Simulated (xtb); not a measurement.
# singlet C2H5FNSi− at GFN1-xTB

We compute a geometry optimisation of singlet C2H5FNSi−. 

Program for the calculation: xtb 6.7.1.

1 further run of the same task is left out (set aside as unsound or not needed).

**1. The molecule**

C2H5FNSi−: 10 atoms, total charge -1, spin state singlet. As SMILES of the parent species, `[H]/[C]=C\[SiH](N)F`. Geometry: relaxed at GFN2-xTB. This is one conformer, not always the lowest. That shape belongs to the parent species and isn't relaxed for this state. The run starts from this shape.

Bond lengths: C1–C2 1.290 Å, C2–Si3 1.921 Å, Si3–N4 1.714 Å, Si3–F5 1.612 Å, C1–H6 1.069 Å, C2–H7 1.085 Å, Si3–H8 1.451 Å, N4–H9 1.007 Å, N4–H10 1.004 Å. Some angles: C1–C2–Si3 127.1°, C2–Si3–N4 116.5°, C2–Si3–F5 104.8°, N4–Si3–F5 103.7°, C1–C2–H7 120.4°, Si3–C2–H7 112.5°, C2–C1–H6 135.0°, C2–Si3–H8 113.5°, N4–Si3–H8 109.8°, F5–Si3–H8 107.5°.

**2. A geometry optimisation at GFN1-xTB**

Input file input.xyz:

```xyz
10

C     -1.98170000     0.45307000    -0.81982000
C     -1.20872000    -0.52995000    -0.50517000
Si     0.68298000    -0.45908000    -0.17985000
N      1.21746000     0.68218000     0.98244000
F      1.03882000    -1.88234000     0.48910000
H     -1.84023000     1.49713000    -1.00231000
H     -1.61288000    -1.52961000    -0.38565000
H      1.47435000    -0.33645000    -1.38976000
H      1.18424000     0.44211000     1.96030000
H      1.04567000     1.66294000     0.85072000
```

Launch:

```bash
$ xtb input.xyz --opt --chrg -1 --gfn 1 --dipole > run.log
```

Output:

```text
* xtb version 6.7.1
[...]
          :  # basis functions                  36          :
[...]
          :  # electrons                        30          :
[...]
          :  Hamiltonian                  GFN1-xTB          :
[...]
          :  net charge                         -1          :
          :  unpaired electrons                  0          :
[...]
   *** convergence criteria satisfied after 10 iterations ***
[...]
   *** GEOMETRY OPTIMIZATION CONVERGED AFTER 13 ITERATIONS ***
[...]
   *** convergence criteria satisfied after 3 iterations ***
[...]
         ::                     SUMMARY                     ::
         :::::::::::::::::::::::::::::::::::::::::::::::::::::
         :: total energy             -17.342042976805 Eh    ::
         :: gradient norm              0.000831139082 Eh/a0 ::
         :: HOMO-LUMO gap              2.418928173184 eV    ::
         ::.................................................::
         :: SCC energy               -17.489767150038 Eh    ::
         :: -> electrostatic           0.162776194907 Eh    ::
         :: repulsion energy           0.150949543250 Eh    ::
         :: dispersion energy         -0.003225370017 Eh    ::
         :: halogen bond corr.         0.000000000000 Eh    ::
         :: add. restraining           0.000000000000 Eh    ::
         :: total charge              -1.000000000000 e     ::
         :::::::::::::::::::::::::::::::::::::::::::::::::::::
[...]
        15        2.0000           -0.1082306              -2.9451 (HOMO)
        16                         -0.0193366              -0.5262 (LUMO)
[...]
     #   Z sym  total        # sym  WBO       # sym  WBO       # sym  WBO
 ---------------------------------------------------------------------------
     1   6 C    3.072 --     2 C    1.765     6 H    1.005     3 Si   0.228
     2   6 C    3.980 --     1 C    1.765     3 Si   1.193     7 H    0.949
     3  14 Si   4.791 --     2 C    1.193     4 N    1.180     5 F    1.143
                             8 H    0.939     1 C    0.228
     4   7 N    3.122 --     3 Si   1.180    10 H    0.940     9 H    0.937
     5   9 F    1.194 --     3 Si   1.143
     6   1 H    1.040 --     1 C    1.005
     7   1 H    1.052 --     2 C    0.949
     8   1 H    0.995 --     3 Si   0.939
     9   1 H    0.979 --     4 N    0.937
    10   1 H    0.976 --     4 N    0.940
 ---------------------------------------------------------------------------
[...]
          | TOTAL ENERGY              -17.342042976805 Eh   |
          | GRADIENT NORM               0.000831139082 Eh/α |
          | HOMO-LUMO GAP               2.418928173184 eV   |
           -------------------------------------------------
[...]
```

Standard error:

```text
normal termination of xtb
```

It also wrote xtbopt.xyz:

```text
10
 energy: -17.342042976805 gnorm: 0.000831139082 xtb: 6.7.1
C           -2.01867046950774        0.47934375636584       -0.82987261899867
C           -1.25751475593089       -0.60764841171424       -0.49821006344278
Si           0.56640355101877       -0.51559527737417       -0.16891165534341
N            1.13538503313559        0.70664558686416        0.95274898921322
F            1.20515203012116       -1.87109276026816        0.46313504801082
H           -1.44862213983502        1.43321384618627       -0.83856991999041
H           -1.78962392632056       -1.57052427157995       -0.48779905873005
H            1.41419074825932       -0.28340831092506       -1.32921251474781
H            1.20195361229014        0.53921700157500        1.94353234733805
H            0.99133631676921        1.68984884087031        0.79315944669103
```

Wall time 0.13 s (1 thread of Intel Xeon Platinum 8375C at 2.90GHz (Ice Lake), shared host).

The path in brief:

| step | energy from the first frame kept (eV) |
| --- | --- |
| 0 | 0.0000 |
| 1 | -0.3860 |
| 2 | -0.5323 |
| 3 | -0.5484 |
| 4 | -0.5574 |
| 5 | -0.5605 |
| 6 | -0.5657 |
| 7 | -0.5672 |
| 8 | -0.5681 |
| 9 | -0.5688 |
| 10 | -0.5691 |
| 11 | -0.5693 |
| 12 | -0.5694 |

After the run. Bond lengths: C1–C2 1.368 Å, C2–Si3 1.856 Å, Si3–N4 1.754 Å, Si3–F5 1.626 Å, C1–H6 1.111 Å, C2–H7 1.100 Å, Si3–H8 1.456 Å, N4–H9 1.007 Å, N4–H10 1.006 Å. Some angles: C1–C2–Si3 123.4°, C2–Si3–N4 117.8°, C2–Si3–F5 114.4°, N4–Si3–F5 101.8°, C1–C2–H7 115.4°, Si3–C2–H7 121.1°, C2–C1–H6 113.5°, C2–Si3–H8 116.0°, N4–Si3–H8 102.1°, F5–Si3–H8 102.4°.

**3. Outcome**

At GFN1-xTB:

| quantity | value |
| --- | --- |
| total energy at the end | -17.34204 Eh |
| HOMO energy | -2.95 eV |
| LUMO energy | -0.53 eV |
| HOMO–LUMO gap | 2.42 eV |
| dispersion energy | -8.47 kJ/mol |

**Reading.** At the final geometry: Bond lengths: C1–C2 1.368 Å, C2–Si3 1.856 Å, Si3–N4 1.754 Å, Si3–F5 1.626 Å, C1–H6 1.111 Å, C2–H7 1.100 Å, Si3–H8 1.456 Å, N4–H9 1.007 Å, N4–H10 1.006 Å. Some angles: C1–C2–Si3 123.4°, C2–Si3–N4 117.8°, C2–Si3–F5 114.4°, N4–Si3–F5 101.8°, C1–C2–H7 115.4°, Si3–C2–H7 121.1°, C2–C1–H6 113.5°, C2–Si3–H8 116.0°, N4–Si3–H8 102.1°, F5–Si3–H8 102.4°. The optimisation took 13 steps and changed the energy by -0.569 eV.
